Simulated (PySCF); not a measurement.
# From one method to the next for InP⁻, part 2 of 4

PySCF 2.14.0; each run moves one setting of the base script, with the edits that it forces. Earlier steps stand in the parts before.

### 3 Geometry optimisation

Variant 1 changes step after the SCF: polarizability → optimize.

Contents of input.py:

```python
from pyscf import gto, scf
from pyscf.geomopt.geometric_solver import optimize

mol = gto.M(
    atom='In 0 0 0; P 0 0 2.683',
    basis='x2c-svpall',
    charge=-1,
    spin=1,
    verbose=4,
)
mf = scf.UHF(mol)
mf = mf.sfx2c1e()
mf.kernel()
mol_eq = optimize(mf, maxsteps=30)
print('optimised geometry (angstrom)')
print(mol_eq.tostring('raw'))
print('orbital energies (hartree):', [e[max(0, n-3):n+3].round(4) for e, n in zip(mf.mo_energy, mol.nelec)])
```

On the command line:

```console
$ OMP_NUM_THREADS=1 python input.py
```

The log of the run:

```text
[... 40 set-up lines left out, the same as in an earlier log ...]
init E= -6218.74498284522
[... the frontier-level lines of each cycle are left out ...]

cycle= 1 E= -6218.96802264633  delta_E= -0.223  |g|= 0.328  |ddm|= 1.12
cycle= 2 E= -6218.78077173454  delta_E= 0.187  |g|= 0.555  |ddm|= 1.49
cycle= 3 E= -6219.11277830512  delta_E= -0.332  |g|= 0.0369  |ddm|= 0.941
cycle= 4 E= -6219.11594753558  delta_E= -0.00317  |g|= 0.015  |ddm|= 0.131
cycle= 5 E= -6219.11674625869  delta_E= -0.000799  |g|= 0.00737  |ddm|= 0.0713
cycle= 6 E= -6219.11707375667  delta_E= -0.000327  |g|= 0.00709  |ddm|= 0.0311
cycle= 7 E= -6219.11720525189  delta_E= -0.000131  |g|= 0.00739  |ddm|= 0.0114
cycle= 8 E= -6219.11651576542  delta_E= 0.000689  |g|= 0.00514  |ddm|= 0.0741
cycle= 9 E= -6219.11622619237  delta_E= 0.00029  |g|= 0.00268  |ddm|= 0.0768
cycle= 10 E= -6219.11621380613  delta_E= 1.24e-05  |g|= 0.000681  |ddm|= 0.0331
cycle= 11 E= -6219.1162147104  delta_E= -9.04e-07  |g|= 0.000304  |ddm|= 0.00338
cycle= 12 E= -6219.11621502695  delta_E= -3.17e-07  |g|= 0.000135  |ddm|= 0.00238
cycle= 13 E= -6219.11621509764  delta_E= -7.07e-08  |g|= 7.13e-05  |ddm|= 0.00106
cycle= 14 E= -6219.11621511651  delta_E= -1.89e-08  |g|= 2.57e-05  |ddm|= 0.000461
cycle= 15 E= -6219.11621511881  delta_E= -2.31e-09  |g|= 1.19e-05  |ddm|= 0.000198
cycle= 16 E= -6219.11621511906  delta_E= -2.46e-10  |g|= 2.2e-06  |ddm|= 5.52e-05
Extra cycle  E= -6219.11621511907  delta_E= -1.46e-11  |g|= 1.71e-06  |ddm|= 1.04e-05
converged SCF energy = -6219.11621511907  <S^2> = 0.79247569  2S+1 = 2.042034
Create scanner for <class 'pyscf.grad.uhf.Gradients'>
Create scanner for <class 'pyscf.x2c.sfx2c1e.sfX2C1eUHF'>
input.py

Current date and time:

#|     Arguments passed to driver run_optimizer():      |#
logIni                    <dir>
maxiter                   30
----------------------------------------------------------
Custom engine selected.
Bonds will be generated from interatomic distances less than 1.20 times sum of covalent radii
6 internal coordinates being used (instead of 6 Cartesians)
Internal coordinate system (atoms numbered from 1):
Distance 1-2
Translation-X 1-2
Translation-Y 1-2
Translation-Z 1-2
Rotation-A 1-2
Rotation-B 1-2
Rotation-C 1-2
> ===== Optimization Info: ====
> Job type: Energy minimization
> Maximum number of optimization cycles: 30
> Initial / maximum trust radius (Angstrom): 0.100 / 0.300
> Convergence Criteria:
> Will converge when all 5 criteria are reached:
>  |Delta-E| < 1.00e-06
>  RMS-Grad  < 3.00e-04
>  Max-Grad  < 4.50e-04
>  RMS-Disp  < 1.20e-03
>  Max-Disp  < 1.80e-03
> === End Optimization Info ===

Geometry optimization cycle 1
Cartesian coordinates (Angstrom)
 Atom        New coordinates             dX        dY        dZ
  In   0.000000   0.000000   0.000000    0.000000  0.000000  0.000000
   P   0.000000   0.000000   2.683000    0.000000  0.000000  0.000000

WARN: Mole.unit (angstrom) is changed to Bohr

New geometry
   1 In     0.000000000000   0.000000000000   0.000000000000 AA    0.000000000000   0.000000000000   0.000000000000 Bohr
   2 P      0.000000000000   0.000000000000   2.683000000000 AA    0.000000000000   0.000000000000   5.070135192208 Bohr

******** <class 'pyscf.scf.hf.sfX2C1eUHF_Scanner'> ********
method = sfX2C1eUHF_Scanner
initial guess = minao
damping factor = 0
level_shift factor = 0
DIIS = <class 'pyscf.scf.diis.CDIIS'>
diis_start_cycle = 1
diis_space = 8
diis_damp = 0
SCF conv_tol = 1e-09
SCF conv_tol_grad = None
SCF max_cycles = 50
direct_scf = True
direct_scf_tol = 1e-13
number electrons alpha = 33  beta = 32

******** <class 'pyscf.x2c.sfx2c1e.SpinFreeX2CHelper'> ********
approx = 1e
xuncontract = 1
Set gradient conv threshold to 3.16228e-05
init E= -6219.11621511907
cycle= 1 E= -6219.11621511909  delta_E= -1.55e-11  |g|= 1.2e-06  |ddm|= 7.03e-06
Extra cycle  E= -6219.11621511908  delta_E= 1e-11  |g|= 1.19e-06  |ddm|= 4.81e-06
converged SCF energy = -6219.11621511908  <S^2> = 0.7924774  2S+1 = 2.0420356

******** <class 'pyscf.grad.rhf.Gradients_Scanner'> for <class 'pyscf.scf.hf.sfX2C1eUHF_Scanner'> ********
unit = Eh/Bohr
--------------- sfX2C1eUHF_Scanner gradients ---------------
         x                y                z
0 In    -0.0000000000     0.0000000000    -0.0513201515
1 P     0.0000000000    -0.0000000000     0.0513201515
----------------------------------------------
cycle 1: E = -6219.11621512  dE = -6219.12  norm(grad) = 0.0725777
Step    0 : Gradient = 5.132e-02/5.132e-02 (rms/max) Energy = -6219.1162151191
Hessian Eigenvalues: 5.00000e-02 5.00000e-02 5.00000e-02 ... 5.00000e-02 5.00000e-02 6.40853e-02

Geometry optimization cycle 2
Cartesian coordinates (Angstrom)
 Atom        New coordinates             dX        dY        dZ
  In   0.000000  -0.000000   0.100000    0.000000 -0.000000  0.100000
   P  -0.000000   0.000000   2.583000   -0.000000  0.000000 -0.100000
New geometry
   1 In     0.000000000011  -0.000000000070   0.100000000004 AA    0.000000000022  -0.000000000132   0.188972612463 Bohr
   2 P     -0.000000000011   0.000000000070   2.582999999997 AA   -0.000000000022   0.000000000132   4.881162579746 Bohr

******** <class 'pyscf.scf.hf.sfX2C1eUHF_Scanner'> ********
method = sfX2C1eUHF_Scanner
initial guess = minao
damping factor = 0
level_shift factor = 0
DIIS = <class 'pyscf.scf.diis.CDIIS'>
diis_start_cycle = 1
diis_space = 8
diis_damp = 0
SCF conv_tol = 1e-09
SCF conv_tol_grad = None
SCF max_cycles = 50
direct_scf = True
direct_scf_tol = 1e-13
number electrons alpha = 33  beta = 32

******** <class 'pyscf.x2c.sfx2c1e.SpinFreeX2CHelper'> ********
approx = 1e
xuncontract = 1
Set gradient conv threshold to 3.16228e-05
init E= -6219.16280290455
cycle= 1 E= -6219.13091642499  delta_E= 0.0319  |g|= 0.0363  |ddm|= 0.147
cycle= 2 E= -6219.1317639974  delta_E= -0.000848  |g|= 0.0268  |ddm|= 0.111
cycle= 3 E= -6219.13246893559  delta_E= -0.000705  |g|= 0.00494  |ddm|= 0.05
cycle= 4 E= -6219.13252495772  delta_E= -5.6e-05  |g|= 0.00329  |ddm|= 0.0124
cycle= 5 E= -6219.13259373777  delta_E= -6.88e-05  |g|= 0.00282  |ddm|= 0.0166
cycle= 6 E= -6219.1326604862  delta_E= -6.67e-05  |g|= 0.00288  |ddm|= 0.0159
cycle= 7 E= -6219.13260411615  delta_E= 5.64e-05  |g|= 0.00266  |ddm|= 0.0135
cycle= 8 E= -6219.13244675571  delta_E= 0.000157  |g|= 0.00147  |ddm|= 0.0619
cycle= 9 E= -6219.13242450345  delta_E= 2.23e-05  |g|= 0.000521  |ddm|= 0.0325
cycle= 10 E= -6219.13242379667  delta_E= 7.07e-07  |g|= 0.000189  |ddm|= 0.00921
cycle= 11 E= -6219.13242386809  delta_E= -7.14e-08  |g|= 8.29e-05  |ddm|= 0.0015
cycle= 12 E= -6219.13242387687  delta_E= -8.78e-09  |g|= 2.08e-05  |ddm|= 0.000237
cycle= 13 E= -6219.13242387754  delta_E= -6.69e-10  |g|= 8.36e-06  |ddm|= 0.000155
Extra cycle  E= -6219.13242387769  delta_E= -1.54e-10  |g|= 5.13e-06  |ddm|= 2.88e-05
converged SCF energy = -6219.13242387769  <S^2> = 0.81609968  2S+1 = 2.0650421

******** <class 'pyscf.grad.rhf.Gradients_Scanner'> for <class 'pyscf.scf.hf.sfX2C1eUHF_Scanner'> ********
unit = Eh/Bohr
--------------- sfX2C1eUHF_Scanner gradients ---------------
         x                y                z
0 In     0.0000000000     0.0000000000    -0.0315386951
1 P    -0.0000000000    -0.0000000000     0.0315386951
----------------------------------------------
cycle 2: E = -6219.13242388  dE = -0.0162088  norm(grad) = 0.0446025
Step    1 : Displace = 1.000e-01/1.000e-01 (rms/max) Trust = 1.000e-01 (=) Grad = 3.154e-02/3.154e-02 (rms/max) E (change) = -6219.1324238777 (-1.621e-02) Quality = 1.094
Hessian Eigenvalues: 5.00000e-02 5.00000e-02 5.00000e-02 ... 5.00000e-02 5.00000e-02 5.23395e-02

Geometry optimization cycle 3
Cartesian coordinates (Angstrom)
 Atom        New coordinates             dX        dY        dZ
  In   0.000000  -0.000000   0.241421   -0.000000 -0.000000  0.141421
   P  -0.000000   0.000000   2.441579    0.000000  0.000000 -0.141421
New geometry
   1 In     0.000000000002  -0.000000000092   0.241421356248 AA    0.000000000003  -0.000000000174   0.456220243930 Bohr
   2 P     -0.000000000002   0.000000000092   2.441578643758 AA   -0.000000000003   0.000000000174   4.613914948290 Bohr

******** <class 'pyscf.scf.hf.sfX2C1eUHF_Scanner'> ********
method = sfX2C1eUHF_Scanner
initial guess = minao
damping factor = 0
level_shift factor = 0
DIIS = <class 'pyscf.scf.diis.CDIIS'>
diis_start_cycle = 1
diis_space = 8
diis_damp = 0
SCF conv_tol = 1e-09
SCF conv_tol_grad = None
SCF max_cycles = 50
direct_scf = True
direct_scf_tol = 1e-13
number electrons alpha = 33  beta = 32

******** <class 'pyscf.x2c.sfx2c1e.SpinFreeX2CHelper'> ********
approx = 1e
xuncontract = 1
Set gradient conv threshold to 3.16228e-05
init E= -6219.20245929405
cycle= 1 E= -6219.12945525404  delta_E= 0.073  |g|= 0.0504  |ddm|= 0.241
cycle= 2 E= -6219.13148550177  delta_E= -0.00203  |g|= 0.0346  |ddm|= 0.146
cycle= 3 E= -6219.13261421195  delta_E= -0.00113  |g|= 0.00873  |ddm|= 0.0615
cycle= 4 E= -6219.13284133597  delta_E= -0.000227  |g|= 0.00654  |ddm|= 0.0256
cycle= 5 E= -6219.13311147872  delta_E= -0.00027  |g|= 0.00455  |ddm|= 0.038
cycle= 6 E= -6219.13335169439  delta_E= -0.00024  |g|= 0.00266  |ddm|= 0.055
cycle= 7 E= -6219.13343534443  delta_E= -8.37e-05  |g|= 0.00229  |ddm|= 0.0297
cycle= 8 E= -6219.13346184666  delta_E= -2.65e-05  |g|= 0.00232  |ddm|= 0.00776
cycle= 9 E= -6219.13340407014  delta_E= 5.78e-05  |g|= 0.00222  |ddm|= 0.0167
cycle= 10 E= -6219.13295604375  delta_E= 0.000448  |g|= 0.00342  |ddm|= 0.183
cycle= 11 E= -6219.13299377919  delta_E= -3.77e-05  |g|= 0.00256  |ddm|= 0.0204
cycle= 12 E= -6219.13288760629  delta_E= 0.000106  |g|= 0.00343  |ddm|= 0.0847
cycle= 13 E= -6219.13287749113  delta_E= 1.01e-05  |g|= 0.00319  |ddm|= 0.0227
cycle= 14 E= -6219.13288608274  delta_E= -8.59e-06  |g|= 0.00043  |ddm|= 0.0647
cycle= 15 E= -6219.13288653495  delta_E= -4.52e-07  |g|= 0.000114  |ddm|= 0.00773
cycle= 16 E= -6219.13288631363  delta_E= 2.21e-07  |g|= 0.000115  |ddm|= 0.0115
cycle= 17 E= -6219.13288636377  delta_E= -5.01e-08  |g|= 8.27e-05  |ddm|= 0.00151
cycle= 18 E= -6219.13288634208  delta_E= 2.17e-08  |g|= 1.39e-05  |ddm|= 0.00194
cycle= 19 E= -6219.13288634076  delta_E= 1.32e-09  |g|= 4.81e-06  |ddm|= 0.000366
cycle= 20 E= -6219.13288633883  delta_E= 1.93e-09  |g|= 4.39e-06  |ddm|= 0.000496
cycle= 21 E= -6219.1328863388  delta_E= 2.73e-11  |g|= 1.55e-06  |ddm|= 5.71e-05
Extra cycle  E= -6219.13288633882  delta_E= -1.36e-11  |g|= 1.27e-06  |ddm|= 6.18e-06
converged SCF energy = -6219.13288633882  <S^2> = 0.9372795  2S+1 = 2.1792471

******** <class 'pyscf.grad.rhf.Gradients_Scanner'> for <class 'pyscf.scf.hf.sfX2C1eUHF_Scanner'> ********
unit = Eh/Bohr
--------------- sfX2C1eUHF_Scanner gradients ---------------
         x                y                z
0 In     0.0000000000     0.0000000000     0.0419724272
1 P    -0.0000000000    -0.0000000000    -0.0419724272
----------------------------------------------
cycle 3: E = 
[...]
2 P      0.000000000074   0.000000000017   2.506361812013 AA    0.000000000140   0.000000000032   4.736337393774 Bohr

******** <class 'pyscf.scf.hf.sfX2C1eUHF_Scanner'> ********
method = sfX2C1eUHF_Scanner
initial guess = minao
damping factor = 0
level_shift factor = 0
DIIS = <class 'pyscf.scf.diis.CDIIS'>
diis_start_cycle = 1
diis_space = 8
diis_damp = 0
SCF conv_tol = 1e-09
SCF conv_tol_grad = None
SCF max_cycles = 50
direct_scf = True
direct_scf_tol = 1e-13
number electrons alpha = 33  beta = 32

******** <class 'pyscf.x2c.sfx2c1e.SpinFreeX2CHelper'> ********
approx = 1e
xuncontract = 1
Set gradient conv threshold to 3.16228e-05
init E= -6219.13942797581
cycle= 1 E= -6219.13752412293  delta_E= 0.0019  |g|= 0.00205  |ddm|= 0.00998
cycle= 2 E= -6219.13752768955  delta_E= -3.57e-06  |g|= 0.00149  |ddm|= 0.00601
cycle= 3 E= -6219.13752995594  delta_E= -2.27e-06  |g|= 0.000438  |ddm|= 0.00271
cycle= 4 E= -6219.13753059065  delta_E= -6.35e-07  |g|= 0.000344  |ddm|= 0.00131
cycle= 5 E= -6219.13753144988  delta_E= -8.59e-07  |g|= 0.000245  |ddm|= 0.0022
cycle= 6 E= -6219.1375322048  delta_E= -7.55e-07  |g|= 0.000188  |ddm|= 0.00275
cycle= 7 E= -6219.13753252912  delta_E= -3.24e-07  |g|= 0.00019  |ddm|= 0.00121
cycle= 8 E= -6219.13753209347  delta_E= 4.36e-07  |g|= 0.000176  |ddm|= 0.00157
cycle= 9 E= -6219.13753033771  delta_E= 1.76e-06  |g|= 8.79e-05  |ddm|= 0.00919
cycle= 10 E= -6219.13752990082  delta_E= 4.37e-07  |g|= 2.34e-05  |ddm|= 0.00639
cycle= 11 E= -6219.13752988881  delta_E= 1.2e-08  |g|= 4.94e-06  |ddm|= 0.00129
cycle= 12 E= -6219.13752988887  delta_E= -6.37e-11  |g|= 1.47e-06  |ddm|= 4.83e-05
Extra cycle  E= -6219.13752988887  delta_E= -5.46e-12  |g|= 7.85e-07  |ddm|= 5.39e-06
converged SCF energy = -6219.13752988887  <S^2> = 0.86998264  2S+1 = 2.1165846

******** <class 'pyscf.grad.rhf.Gradients_Scanner'> for <class 'pyscf.scf.hf.sfX2C1eUHF_Scanner'> ********
unit = Eh/Bohr
--------------- sfX2C1eUHF_Scanner gradients ---------------
         x                y                z
0 In    -0.0000000000     0.0000000000    -0.0008015166
1 P     0.0000000000    -0.0000000000     0.0008015166
----------------------------------------------
cycle 5: E = -6219.13752989  dE = -5.22392e-05  norm(grad) = 0.00113352
Step    4 : Displace = 5.928e-03/5.928e-03 (rms/max) Trust = 7.071e-02 (=) Grad = 8.015e-04/8.015e-04 (rms/max) E (change) = -6219.1375298889 (-5.224e-05) Quality = 1.214
Hessian Eigenvalues: 5.00000e-02 5.00000e-02 5.00000e-02 ... 5.00000e-02 5.00000e-02 1.35647e-01

Geometry optimization cycle 6
Cartesian coordinates (Angstrom)
 Atom        New coordinates             dX        dY        dZ
  In   0.000000  -0.000000   0.178202    0.000000 -0.000000  0.001563
   P  -0.000000   0.000000   2.504798   -0.000000  0.000000 -0.001563
New geometry
   1 In     0.000000000014  -0.000000000026   0.178201600815 AA    0.000000000027  -0.000000000049   0.336752220500 Bohr
   2 P     -0.000000000014   0.000000000026   2.504798399181 AA   -0.000000000027   0.000000000049   4.733382971702 Bohr

******** <class 'pyscf.scf.hf.sfX2C1eUHF_Scanner'> ********
method = sfX2C1eUHF_Scanner
initial guess = minao
damping factor = 0
level_shift factor = 0
DIIS = <class 'pyscf.scf.diis.CDIIS'>
diis_start_cycle = 1
diis_space = 8
diis_damp = 0
SCF conv_tol = 1e-09
SCF conv_tol_grad = None
SCF max_cycles = 50
direct_scf = True
direct_scf_tol = 1e-13
number electrons alpha = 33  beta = 32

******** <class 'pyscf.x2c.sfx2c1e.SpinFreeX2CHelper'> ********
approx = 1e
xuncontract = 1
Set gradient conv threshold to 3.16228e-05
init E= -6219.1380292271
cycle= 1 E= -6219.13753179525  delta_E= 0.000497  |g|= 0.000539  |ddm|= 0.00264
cycle= 2 E= -6219.13753204601  delta_E= -2.51e-07  |g|= 0.000392  |ddm|= 0.00158
cycle= 3 E= -6219.13753220366  delta_E= -1.58e-07  |g|= 0.000118  |ddm|= 0.000711
cycle= 4 E= -6219.13753225036  delta_E= -4.67e-08  |g|= 9.31e-05  |ddm|= 0.000357
cycle= 5 E= -6219.13753231379  delta_E= -6.34e-08  |g|= 6.58e-05  |ddm|= 0.000605
cycle= 6 E= -6219.1375323681  delta_E= -5.43e-08  |g|= 4.95e-05  |ddm|= 0.000748
cycle= 7 E= -6219.13753239091  delta_E= -2.28e-08  |g|= 4.99e-05  |ddm|= 0.000327
cycle= 8 E= -6219.13753236509  delta_E= 2.58e-08  |g|= 4.69e-05  |ddm|= 0.000353
cycle= 9 E= -6219.13753223578  delta_E= 1.29e-07  |g|= 2.45e-05  |ddm|= 0.0025
cycle= 10 E= -6219.13753220056  delta_E= 3.52e-08  |g|= 6.81e-06  |ddm|= 0.00184
cycle= 11 E= -6219.13753219957  delta_E= 9.9e-10  |g|= 1.33e-06  |ddm|= 0.000369
Extra cycle  E= -6219.13753219957  delta_E= -2.73e-12  |g|= 7.75e-07  |ddm|= 5.57e-06
converged SCF energy = -6219.13753219957  <S^2> = 0.87171314  2S+1 = 2.1182192

******** <class 'pyscf.grad.rhf.Gradients_Scanner'> for <class 'pyscf.scf.hf.sfX2C1eUHF_Scanner'> ********
unit = Eh/Bohr
--------------- sfX2C1eUHF_Scanner gradients ---------------
         x                y                z
0 In     0.0000000000     0.0000000000     0.0000210316
1 P    -0.0000000000    -0.0000000000    -0.0000210316
----------------------------------------------
cycle 6: E = -6219.1375322  dE = -2.3107e-06  norm(grad) = 2.97432e-05
Step    5 : Displace = 1.563e-03/1.563e-03 (rms/max) Trust = 1.000e-01 (+) Grad = 2.103e-05/2.103e-05 (rms/max) E (change) = -6219.1375321996 (-2.311e-06) Quality = 0.976
Hessian Eigenvalues: 5.00000e-02 5.00000e-02 5.00000e-02 ... 5.00000e-02 5.00000e-02 1.39206e-01

Geometry optimization cycle 7
Cartesian coordinates (Angstrom)
 Atom        New coordinates             dX        dY        dZ
  In  -0.000000  -0.000000   0.178162   -0.000000 -0.000000 -0.000040
   P   0.000000   0.000000   2.504838    0.000000  0.000000  0.000040
New geometry
   1 In    -0.000000000118  -0.000000000136   0.178161626163 AA   -0.000000000223  -0.000000000257   0.336676679355 Bohr
   2 P      0.000000000118   0.000000000136   2.504838373831 AA    0.000000000223   0.000000000257   4.733458512842 Bohr

******** <class 'pyscf.scf.hf.sfX2C1eUHF_Scanner'> ********
method = sfX2C1eUHF_Scanner
initial guess = minao
damping factor = 0
level_shift factor = 0
DIIS = <class 'pyscf.scf.diis.CDIIS'>
diis_start_cycle = 1
diis_space = 8
diis_damp = 0
SCF conv_tol = 1e-09
SCF conv_tol_grad = None
SCF max_cycles = 50
direct_scf = True
direct_scf_tol = 1e-13
number electrons alpha = 33  beta = 32

******** <class 'pyscf.x2c.sfx2c1e.SpinFreeX2CHelper'> ********
approx = 1e
xuncontract = 1
Set gradient conv threshold to 3.16228e-05
init E= -6219.13751954637
cycle= 1 E= -6219.13753220095  delta_E= -1.27e-05  |g|= 1.36e-05  |ddm|= 6.65e-05
cycle= 2 E= -6219.13753220112  delta_E= -1.65e-10  |g|= 9.77e-06  |ddm|= 3.96e-05
Extra cycle  E= -6219.13753220118  delta_E= -6e-11  |g|= 7.71e-06  |ddm|= 2.97e-05
converged SCF energy = -6219.13753220118  <S^2> = 0.8717283  2S+1 = 2.1182335

******** <class 'pyscf.grad.rhf.Gradients_Scanner'> for <class 'pyscf.scf.hf.sfX2C1eUHF_Scanner'> ********
unit = Eh/Bohr
--------------- sfX2C1eUHF_Scanner gradients ---------------
         x                y                z
0 In     0.0000000000    -0.0000000000     0.0000004728
1 P    -0.0000000000     0.0000000000    -0.0000004728
----------------------------------------------
cycle 7: E = -6219.1375322  dE = -1.60344e-09  norm(grad) = 6.6863e-07
Step    6 : Displace = 3.997e-05/3.997e-05 (rms/max) Trust = 1.414e-01 (+) Grad = 4.728e-07/4.728e-07 (rms/max) E (change) = -6219.1375322012 (-1.603e-09) Quality = 1.009
Hessian Eigenvalues: 5.00000e-02 5.00000e-02 5.00000e-02 ... 5.00000e-02 5.00000e-02 1.39206e-01
Converged! =D

    #| If this code has benefited your research, please support us by citing: |#
    #| Wang, L.-P.; Song, C.C. (2016) "Geometry optimization made simple with |#
    #| translation and rotation coordinates", J. Chem, Phys. 144, 214108.     |#
    #|                                     |#
optimised geometry (angstrom)
In         -0.00000000       -0.00000000        0.17816163
P           0.00000000        0.00000000        2.50483837
orbital energies (hartree): [array([-0.0998, -0.0409, -0.0409,  0.2124,  0.2124,  0.3011]), array([-0.1892, -0.0432, -0.0432,  0.1981,  0.2192,  0.2192])]
```

Wall time 35 s (1 thread of Arm Neoverse V1, shared host); peak memory 0.18 GiB.

This run: at the starting geometry E(SCF) = -6219.116215 Eh (no change), ⟨S²⟩ = 0.792, optimised bond 2.327 Å in 7 steps; the optimisation lowers the energy by 0.580 eV.

Step by step:

| step | energy from step 1 (hartree) |
| --- | --- |
| 1 | 0.000000 |
| 2 | -0.016209 |
| 3 | -0.016671 |
| 4 | -0.021263 |
| 5 | -0.021315 |
| 6 | -0.021317 |
| 7 | -0.021317 |

The bond:

| bond | before (Å) | after (Å) | change (Å) |
| --- | --- | --- | --- |
| In1–P2 | 2.683 | 2.327 | -0.356 |

[end of part 2 of 4]
